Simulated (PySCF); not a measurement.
**C₂H₈GaNSi: NMR shifts at several levels of theory**

How much do the NMR shifts of C₂H₈GaNSi (`C=[CH][GaH][NH][SiH3]`) depend on the level of theory, and what does each level cost?

The runs use PySCF 2.14.0, with density-fitted response routines of our own; the level of theory stands in each step. All values are computed, except where a source is named. Atoms are numbered from 0 throughout.

1 further run of the same task is left out (for a known fault of the program). Runs told in other sessions of the task aren't counted.

### Step 1. The molecule as given

13 atoms, charge 0, multiplicity 1; geometry from: PBE0-D3(BJ)/def2-SVP.

Bonds of the start (Å): C0–C1 1.34, C1–Ga2 1.95, Ga2–N3 1.84, N3–Si4 1.74, C0–H5 1.10, C0–H6 1.10, C1–H7 1.10, Ga2–H8 1.56, N3–H9 1.02, Si4–H10 1.49, Si4–H11 1.50, Si4–H12 1.50.

### Step 2. Shielding tensors: HF/pcSseg-1

What the job is given:

```
{"job": {"kind": "nmr", "xc": "HF", "basis": "pcSseg-1", "pop": false}, "charge": 0, "multiplicity": 1}
C      3.195090    -0.078099    -0.412325
C      2.000793    -0.600963    -0.100397
Ga     0.350689     0.383897    -0.408116
N     -1.233853    -0.411875     0.070829
Si    -2.847203     0.222618    -0.041772
H      4.137358    -0.613318    -0.240536
H      3.293903     0.918827    -0.859336
H      1.986838    -1.604825     0.344605
H      0.279634     1.814067    -1.032595
H     -1.151369    -1.342247     0.474333
H     -2.754753     1.584918    -0.646619
H     -3.515551     0.334262     1.295957
H     -3.739691    -0.625313    -0.897520
```

With the program's defaults for keys left out, this is: GIAO HF/pcSseg-1 NMR shielding, non-relativistic, gas phase.

Started as:

```
> OMP_NUM_THREADS=1 python probes_run.py task.json out
```

One launch serves the whole session: the jobs run in the order shown.

Log:

```text
final grid: 101600 points
cycle   1  E = -2346.6944702710  dE = -3.757e-01  |g| = 5.785e-01  |ddm| = 3.215e+00
cycle   2  E = -2346.7550933777  dE = -6.062e-02  |g| = 3.298e-01  |ddm| = 5.786e-01
cycle   3  E = -2346.7679761623  dE = -1.288e-02  |g| = 7.065e-02  |ddm| = 2.080e-01
cycle   4  E = -2346.7694939288  dE = -1.518e-03  |g| = 9.112e-03  |ddm| = 1.051e-01
cycle   5  E = -2346.7695327720  dE = -3.884e-05  |g| = 2.694e-03  |ddm| = 1.750e-02
cycle   6  E = -2346.7695362375  dE = -3.466e-06  |g| = 9.759e-04  |ddm| = 4.113e-03
cycle   7  E = -2346.7695367243  dE = -4.868e-07  |g| = 3.140e-04  |ddm| = 1.571e-03
cycle   8  E = -2346.7695367811  dE = -5.673e-08  |g| = 8.836e-05  |ddm| = 5.541e-04
cycle   9  E = -2346.7695367862  dE = -5.170e-09  |g| = 2.803e-05  |ddm| = 1.851e-04
cycle  10  E = -2346.7695367867  dE = -4.902e-10  |g| = 6.921e-06  |ddm| = 5.932e-05
converged SCF energy = -2346.7695367867

GIAO shielding tensors (ppm)
atom      isotropic    diamagn.    paramagn.     s11        s22        s33       span
  0 C       37.659     252.861    -215.202   -112.533     58.731    166.779    279.312
  1 C       45.112     261.668    -216.556    -89.604     37.318    187.622    277.226
  2 Ga    1499.943    2639.803   -1139.860   1415.938   1515.601   1568.290    152.352
  3 N      235.974     330.447     -94.474    175.775    260.546    271.600     95.825
  4 Si     443.259     874.184    -430.924    408.390    416.405    504.983     96.593
  5 H       24.984      27.701      -2.717     21.395     23.780     29.778      8.383
  6 H       25.326      30.608      -5.282     21.046     23.964     30.968      9.922
  7 H       25.299      32.710      -7.411     23.031     23.965     28.901      5.870
  8 H       27.098      30.178      -3.080     21.267     22.718     37.309     16.041
  9 H       30.931      34.468      -3.537     21.984     28.833     41.976     19.992
 10 H       27.311      28.900      -1.589     23.667     26.594     31.673      8.006
 11 H       27.292      28.018      -0.726     23.694     25.220     32.961      9.267
 12 H       27.289      27.790      -0.501     23.700     25.203     32.965      9.264
```

Run time: 9.2 s. Hardware: 1 thread of Arm Neoverse V1, shared host; peak memory 0.84 GiB.

Shifts follow as δ = σ(reference) − σ, with reference shieldings (ppm) from runs at the same level and on the same kind of geometry: 1H TMS 31.69, 13C TMS 190.8, 29Si TMS 393.4, 15N NH3 265.7, 71Ga GaH4- 1839. The references are single molecules in the gas phase, so shifts against H2O, NH3, PH3, H3PO4 or CFCl3 are not on the usual liquid scales and can be off by tens of ppm. Shifts against hydride references such as AlH4− lie on their own scale. Atoms listed in one row are averaged.

```tsv
atoms	environment	σ (ppm)	δ (ppm)
C0	terminal =CH2 carbon	37.7	153.2
C1	alkene CH	45.1	145.7
H5	hydrogen on a terminal =CH2 carbon	24.98	6.70
H7	hydrogen on an alkene CH	25.30	6.39
H6	hydrogen on a terminal =CH2 carbon	25.33	6.36
H8	hydrogen on a Ga bonded to C, N	27.10	4.59
H10, H11, H12	hydrogen on a silicon bonded to N	27.30	4.39
H9	hydrogen on a nitrogen bonded to Ga, Si	30.93	0.76
Ga2	Ga bonded to C, N, H	1500	339
N3	nitrogen bonded to Ga, Si, H	236.0	29.7
Si4	silicon bonded to N, 3 H	443.3	-49.8
```

### Step 3. NMR shieldings: LDA/pcSseg-1

The job, as its differences from that of step 2:

```diff
@@ -1,2 +1,2 @@
-{"job": {"kind": "nmr", "xc": "HF", "basis": "pcSseg-1", "pop": false}, "charge": 0, "multiplicity": 1}
+{"job": {"kind": "nmr", "xc": "LDA", "basis": "pcSseg-1", "pop": false}, "charge": 0, "multiplicity": 1}
 C      3.195090    -0.078099    -0.412325
```

Level: GIAO LDA/pcSseg-1 NMR shielding, non-relativistic, gas phase.

Log:

```text
coarse grid: 49088 points
cycle   1  E = -2344.2938475590  dE = -3.164e-01  |g| = 1.533e+00  |ddm| = 3.440e+00
cycle   2  E = -2343.4082757154  dE =  8.856e-01  |g| = 2.586e+00  |ddm| = 2.337e+00
cycle   3  E = -2344.4172199465  dE = -1.009e+00  |g| = 6.999e-01  |ddm| = 2.042e+00
cycle   4  E = -2344.5302949728  dE = -1.131e-01  |g| = 1.337e-01  |ddm| = 5.498e-01
cycle   5  E = -2344.5326258330  dE = -2.331e-03  |g| = 6.925e-02  |ddm| = 2.167e-01
cycle   6  E = -2344.5337679490  dE = -1.142e-03  |g| = 3.471e-02  |ddm| = 9.175e-02
cycle   7  E = -2344.5340885506  dE = -3.206e-04  |g| = 7.298e-03  |ddm| = 2.860e-02
cycle   8  E = -2344.5341027052  dE = -1.415e-05  |g| = 1.206e-03  |ddm| = 7.610e-03
cycle   9  E = -2344.5341030107  dE = -3.055e-07  |g| = 5.154e-04  |ddm| = 1.629e-03
final grid: 101600 points
cycle  10  E = -2344.5340735660  dE =  9.481e-08  |g| = 8.569e-04  |ddm| = 1.442e-03
cycle  11  E = -2344.5340731826  dE =  3.834e-07  |g| = 1.470e-03  |ddm| = 2.031e-03
cycle  12  E = -2344.5340737437  dE = -5.611e-07  |g| = 2.224e-04  |ddm| = 1.348e-03
cycle  13  E = -2344.5340737551  dE = -1.142e-08  |g| = 2.469e-05  |ddm| = 1.701e-04
cycle  14  E = -2344.5340737553  dE = -1.787e-10  |g| = 7.807e-06  |ddm| = 3.169e-05
converged SCF energy = -2344.5340737553

GIAO shielding tensors (ppm)
atom      isotropic    diamagn.    paramagn.     s11        s22        s33       span
  0 C       25.174     253.413    -228.239    -98.127     18.584    155.064    253.191
  1 C       21.987     258.813    -236.826    -93.557     -3.472    162.989    256.546
  2 Ga    1154.657    2641.506   -1486.849   1131.990   1152.288   1179.694     47.705
  3 N      183.485     324.258    -140.773     74.302    225.254    250.901    176.599
  4 Si     369.006     879.687    -510.682    321.891    328.851    456.275    134.384
  5 H       23.923      26.936      -3.013     21.285     23.371     27.113      5.828
  6 H       24.323      30.300      -5.977     20.457     23.396     29.116      8.659
  7 H       23.987      31.263      -7.276     20.643     23.451     27.869      7.225
  8 H       25.033      29.340      -4.308     19.908     20.343     34.847     14.939
  9 H       28.358      32.690      -4.331     21.343     26.770     36.962     15.619
 10 H       25.592      28.004      -2.412     22.361     24.920     29.497      7.136
 11 H       25.504      27.063      -1.559     21.871     23.536     31.105      9.234
 12 H       25.505      26.812      -1.308     21.885     23.523     31.106      9.221
```

Run time: 19 s. Hardware: 1 thread of Arm Neoverse V1, shared host; peak memory 0.81 GiB.

Key values: δ C1 158.7, C0 155.5, Ga2 499, N3 88.4, H5 6.90, H7 6.84 ppm.

### Step 4. NMR shieldings: PBE/pcSseg-1

The job, as its differences from that of step 3:

```diff
@@ -1,2 +1,2 @@
-{"job": {"kind": "nmr", "xc": "LDA", "basis": "pcSseg-1", "pop": false}, "charge": 0, "multiplicity": 1}
+{"job": {"kind": "nmr", "xc": "PBE", "basis": "pcSseg-1", "pop": false}, "charge": 0, "multiplicity": 1}
 C      3.195090    -0.078099    -0.412325
```

Method: GIAO PBE/pcSseg-1 NMR shielding, non-relativistic, gas phase.

Log:

```text
coarse grid: 49088 points
cycle   1  E = -2349.0561201483  dE = -3.169e-01  |g| = 1.457e+00  |ddm| = 3.450e+00
cycle   2  E = -2348.2306099726  dE =  8.255e-01  |g| = 2.473e+00  |ddm| = 2.301e+00
cycle   3  E = -2349.1871616206  dE = -9.566e-01  |g| = 6.362e-01  |ddm| = 1.971e+00
cycle   4  E = -2349.2828249451  dE = -9.566e-02  |g| = 1.247e-01  |ddm| = 5.265e-01
cycle   5  E = -2349.2848727075  dE = -2.048e-03  |g| = 6.076e-02  |ddm| = 1.898e-01
cycle   6  E = -2349.2857324157  dE = -8.597e-04  |g| = 3.070e-02  |ddm| = 7.903e-02
cycle   7  E = -2349.2859836144  dE = -2.512e-04  |g| = 6.522e-03  |ddm| = 2.607e-02
cycle   8  E = -2349.2859950403  dE = -1.143e-05  |g| = 8.326e-04  |ddm| = 6.602e-03
cycle   9  E = -2349.2859951933  dE = -1.530e-07  |g| = 3.206e-04  |ddm| = 1.180e-03
final grid: 101600 points
cycle  10  E = -2349.2859680972  dE =  1.193e-08  |g| = 5.074e-04  |ddm| = 1.215e-03
cycle  11  E = -2349.2859679888  dE =  1.084e-07  |g| = 8.075e-04  |ddm| = 1.172e-03
cycle  12  E = -2349.2859681600  dE = -1.712e-07  |g| = 1.125e-04  |ddm| = 7.664e-04
cycle  13  E = -2349.2859681632  dE = -3.206e-09  |g| = 2.672e-05  |ddm| = 1.003e-04
cycle  14  E = -2349.2859681634  dE = -2.074e-10  |g| = 5.237e-06  |ddm| = 2.568e-05
converged SCF energy = -2349.2859681634

GIAO shielding tensors (ppm)
atom      isotropic    diamagn.    paramagn.     s11        s22        s33       span
  0 C       31.735     252.562    -220.827    -89.412     31.576    153.043    242.455
  1 C       30.281     258.715    -228.434    -82.438     10.239    163.042    245.480
  2 Ga    1223.880    2641.681   -1417.801   1180.286   1229.350   1262.004     81.718
  3 N      189.139     324.746    -135.607     91.419    227.855    248.143    156.723
  4 Si     386.484     879.100    -492.616    344.386    349.516    465.550    121.164
  5 H       24.413      27.292      -2.879     21.620     23.836     27.783      6.163
  6 H       24.819      30.717      -5.898     20.948     23.884     29.624      8.675
  7 H       24.567      31.964      -7.398     21.337     24.082     28.281      6.944
  8 H       25.779      30.051      -4.272     20.585     21.126     35.627     15.042
  9 H       29.105      33.411      -4.306     22.119     27.539     37.657     15.538
 10 H       26.230      28.620      -2.389     22.973     25.572     30.145      7.172
 11 H       26.098      27.605      -1.507     22.509     24.128     31.657      9.148
 12 H       26.099      27.336      -1.237     22.523     24.116     31.658      9.135
```

It took 23 s on 1 thread of Arm Neoverse V1, shared host; peak memory 0.74 GiB.

Key values: δ C1 149.8, C0 148.3, Ga2 440, N3 75.9, H5 6.78, H7 6.63 ppm.

### Step 5. Nuclear shieldings: BLYP/pcSseg-1

The job, as its differences from that of step 4:

```diff
@@ -1,2 +1,2 @@
-{"job": {"kind": "nmr", "xc": "PBE", "basis": "pcSseg-1", "pop": false}, "charge": 0, "multiplicity": 1}
+{"job": {"kind": "nmr", "xc": "BLYP", "basis": "pcSseg-1", "pop": false}, "charge": 0, "multiplicity": 1}
 C      3.195090    -0.078099    -0.412325
```

Level: GIAO BLYP/pcSseg-1 NMR shielding, non-relativistic, gas phase.

Log:

```text
coarse grid: 49088 points
cycle   1  E = -2349.6684494817  dE = -2.931e-01  |g| = 1.508e+00  |ddm| = 3.464e+00
cycle   2  E = -2348.6768318934  dE =  9.916e-01  |g| = 2.622e+00  |ddm| = 2.458e+00
cycle   3  E = -2349.8023367216  dE = -1.126e+00  |g| = 7.021e-01  |ddm| = 2.129e+00
cycle   4  E = -2349.9179854260  dE = -1.156e-01  |g| = 1.308e-01  |ddm| = 5.640e-01
cycle   5  E = -2349.9203594343  dE = -2.374e-03  |g| = 6.826e-02  |ddm| = 2.161e-01
cycle   6  E = -2349.9214912951  dE = -1.132e-03  |g| = 3.319e-02  |ddm| = 8.918e-02
cycle   7  E = -2349.9217817274  dE = -2.904e-04  |g| = 7.803e-03  |ddm| = 2.862e-02
cycle   8  E = -2349.9217980091  dE = -1.628e-05  |g| = 1.049e-03  |ddm| = 7.760e-03
cycle   9  E = -2349.9217982197  dE = -2.106e-07  |g| = 4.919e-04  |ddm| = 1.443e-03
final grid: 101600 points
cycle  10  E = -2349.9217581194  dE =  8.160e-08  |g| = 8.042e-04  |ddm| = 1.474e-03
cycle  11  E = -2349.9217577915  dE =  3.279e-07  |g| = 1.354e-03  |ddm| = 1.939e-03
cycle  12  E = -2349.9217582803  dE = -4.888e-07  |g| = 1.890e-04  |ddm| = 1.284e-03
cycle  13  E = -2349.9217582885  dE = -8.188e-09  |g| = 2.668e-05  |ddm| = 1.512e-04
cycle  14  E = -2349.9217582887  dE = -1.974e-10  |g| = 7.025e-06  |ddm| = 3.011e-05
converged SCF energy = -2349.9217582887

GIAO shielding tensors (ppm)
atom      isotropic    diamagn.    paramagn.     s11        s22        s33       span
  0 C       28.071     251.734    -223.663    -94.061     30.462    147.811    241.871
  1 C       24.181     257.696    -233.515    -90.603      6.032    157.114    247.717
  2 Ga    1212.518    2641.849   -1429.331   1179.625   1207.665   1250.264     70.639
  3 N      180.453     324.053    -143.599     79.911    220.187    241.262    161.352
  4 Si     380.090     878.596    -498.506    339.484    343.708    457.077    117.593
  5 H       24.728      27.316      -2.588     21.991     24.107     28.086      6.095
  6 H       25.126      31.044      -5.919     21.353     24.157     29.867      8.514
  7 H       24.849      32.000      -7.151     21.526     24.447     28.573      7.047
  8 H       25.963      30.551      -4.589     20.789     21.324     35.775     14.986
  9 H       29.210      33.482      -4.272     22.591     27.745     37.294     14.703
 10 H       26.535      28.979      -2.444     23.297     25.900     30.406      7.109
 11 H       26.396      27.896      -1.500     22.839     24.451     31.897      9.058
 12 H       26.397      27.613      -1.216     22.854     24.439     31.899      9.045
```

It took 23 s on 1 thread of Arm Neoverse V1, shared host; peak memory 0.92 GiB.

This run: δ C1 151.1, C0 147.2, Ga2 440, N3 82.1, H5 6.63, H7 6.51 ppm.

### Step 6. NMR shieldings: BP86/pcSseg-1

The job, as its differences from that of step 5:

```diff
@@ -1,2 +1,2 @@
-{"job": {"kind": "nmr", "xc": "BLYP", "basis": "pcSseg-1", "pop": false}, "charge": 0, "multiplicity": 1}
+{"job": {"kind": "nmr", "xc": "BP86", "basis": "pcSseg-1", "pop": false}, "charge": 0, "multiplicity": 1}
 C      3.195090    -0.078099    -0.412325
```

Method: GIAO BP86/pcSseg-1 NMR shielding, non-relativistic, gas phase.

Log:

```text
coarse grid: 49088 points
cycle   1  E = -2349.9792840349  dE = -3.152e-01  |g| = 1.453e+00  |ddm| = 3.445e+00
cycle   2  E = -2349.1631467471  dE =  8.161e-01  |g| = 2.469e+00  |ddm| = 2.260e+00
cycle   3  E = -2350.1111161213  dE = -9.480e-01  |g| = 6.261e-01  |ddm| = 1.941e+00
cycle   4  E = -2350.2039542574  dE = -9.284e-02  |g| = 1.258e-01  |ddm| = 5.184e-01
cycle   5  E = -2350.2060795178  dE = -2.125e-03  |g| = 5.905e-02  |ddm| = 1.880e-01
cycle   6  E = -2350.2069127417  dE = -8.332e-04  |g| = 2.860e-02  |ddm| = 7.740e-02
cycle   7  E = -2350.2071290608  dE = -2.163e-04  |g| = 6.924e-03  |ddm| = 2.474e-02
cycle   8  E = -2350.2071417266  dE = -1.267e-05  |g| = 8.453e-04  |ddm| = 6.669e-03
cycle   9  E = -2350.2071419960  dE = -2.693e-07  |g| = 2.837e-04  |ddm| = 1.147e-03
final grid: 101600 points
cycle  10  E = -2350.2070941710  dE = -1.926e-09  |g| = 4.206e-04  |ddm| = 1.103e-03
cycle  11  E = -2350.2070941024  dE =  6.869e-08  |g| = 6.665e-04  |ddm| = 9.287e-04
cycle  12  E = -2350.2070942101  dE = -1.078e-07  |g| = 1.194e-04  |ddm| = 6.091e-04
cycle  13  E = -2350.2070942139  dE = -3.738e-09  |g| = 2.545e-05  |ddm| = 1.046e-04
cycle  14  E = -2350.2070942141  dE = -1.955e-10  |g| = 4.132e-06  |ddm| = 2.474e-05
converged SCF energy = -2350.2070942141

GIAO shielding tensors (ppm)
atom      isotropic    diamagn.    paramagn.     s11        s22        s33       span
  0 C       31.556     252.881    -221.325    -89.393     31.638    152.422    241.816
  1 C       30.017     259.140    -229.123    -82.320     10.064    162.307    244.627
  2 Ga    1213.776    2641.847   -1428.071   1177.374   1214.550   1249.404     72.030
  3 N      187.557     325.089    -137.532     88.851    226.363    247.457    158.606
  4 Si     385.175     878.998    -493.823    343.869    348.856    462.800    118.931
  5 H       24.497      27.309      -2.812     21.717     23.927     27.848      6.131
  6 H       24.896      30.733      -5.837     21.058     23.945     29.685      8.628
  7 H       24.649      32.000      -7.352     21.481     24.145     28.320      6.840
  8 H       25.776      30.119      -4.343     20.582     21.135     35.612     15.029
  9 H       29.129      33.419      -4.290     22.208     27.593     37.586     15.378
 10 H       26.319      28.684      -2.365     23.041     25.675     30.239      7.198
 11 H       26.192      27.668      -1.477     22.616     24.221     31.738      9.122
 12 H       26.193      27.397      -1.204     22.629     24.209     31.740      9.110
```

Run time: 23 s. Hardware: 1 thread of Arm Neoverse V1, shared host; peak memory 0.92 GiB.

Key values: δ C1 149.7, C0 148.2, Ga2 445, N3 75.5, H5 6.77, H7 6.62 ppm.

### Step 7. Shielding tensors: OPBE/pcSseg-1

The job, as its differences from that of step 6:

```diff
@@ -1,2 +1,2 @@
-{"job": {"kind": "nmr", "xc": "BP86", "basis": "pcSseg-1", "pop": false}, "charge": 0, "multiplicity": 1}
+{"job": {"kind": "nmr", "xc": "OPBE", "basis": "pcSseg-1", "pop": false}, "charge": 0, "multiplicity": 1}
 C      3.195090    -0.078099    -0.412325
```

With the program's defaults for keys left out, this is: GIAO OPBE/pcSseg-1 NMR shielding, non-relativistic, gas phase.

Log:

```text
coarse grid: 49088 points
cycle   1  E = -2350.1735286380  dE = -3.958e-01  |g| = 1.138e+00  |ddm| = 3.433e+00
cycle   2  E = -2349.6478715900  dE =  5.257e-01  |g| = 1.929e+00  |ddm| = 1.952e+00
cycle   3  E = -2350.2851631986  dE = -6.373e-01  |g| = 4.403e-01  |ddm| = 1.593e+00
cycle   4  E = -2350.3327862542  dE = -4.762e-02  |g| = 1.148e-01  |ddm| = 4.216e-01
cycle   5  E = -2350.3347367463  dE = -1.950e-03  |g| = 4.127e-02  |ddm| = 1.291e-01
cycle   6  E = -2350.3350488630  dE = -3.121e-04  |g| = 2.399e-02  |ddm| = 5.179e-02
cycle   7  E = -2350.3352045962  dE = -1.557e-04  |g| = 5.191e-03  |ddm| = 2.162e-02
cycle   8  E = -2350.3352118543  dE = -7.258e-06  |g| = 1.019e-03  |ddm| = 5.389e-03
final grid: 101600 points
cycle   9  E = -2350.3351721385  dE =  5.737e-07  |g| = 1.809e-03  |ddm| = 3.054e-03
cycle  10  E = -2350.3351695208  dE =  2.618e-06  |g| = 3.509e-03  |ddm| = 4.741e-03
cycle  11  E = -2350.3351729846  dE = -3.464e-06  |g| = 7.084e-04  |ddm| = 3.182e-03
cycle  12  E = -2350.3351731183  dE = -1.337e-07  |g| = 6.207e-05  |ddm| = 6.220e-04
cycle  13  E = -2350.3351731192  dE = -9.591e-10  |g| = 2.075e-05  |ddm| = 6.532e-05
converged SCF energy = -2350.3351731192

GIAO shielding tensors (ppm)
atom      isotropic    diamagn.    paramagn.     s11        s22        s33       span
  0 C       42.416     252.679    -210.264    -75.333     44.022    158.559    233.892
  1 C       44.253     259.868    -215.615    -63.970     26.739    169.991    233.962
  2 Ga    1283.997    2642.599   -1358.602   1211.946   1310.102   1329.944    117.998
  3 N      207.353     326.604    -119.251    126.189    242.501    253.369    127.181
  4 Si     408.272     879.473    -471.201    368.161    374.862    481.792    113.630
  5 H       24.361      27.434      -3.072     21.390     23.822     27.872      6.483
  6 H       24.776      30.552      -5.777     20.828     23.882     29.618      8.790
  7 H       24.609      32.392      -7.783     21.563     24.072     28.194      6.631
  8 H       26.125      29.925      -3.800     20.773     21.554     36.047     15.274
  9 H       29.594      33.841      -4.248     22.012     27.851     38.918     16.906
 10 H       26.373      28.607      -2.234     23.044     25.704     30.372      7.329
 11 H       26.215      27.599      -1.384     22.645     24.222     31.778      9.134
 12 H       26.216      27.323      -1.107     22.658     24.211     31.780      9.122
```

Run time: 22 s. Hardware: 1 thread of Arm Neoverse V1, shared host; peak memory 0.91 GiB.

In short: δ C0 142.7, C1 140.9, Ga2 382, N3 56.7, H5 6.87, H7 6.62 ppm.

(Continued in part 2 of 2.)
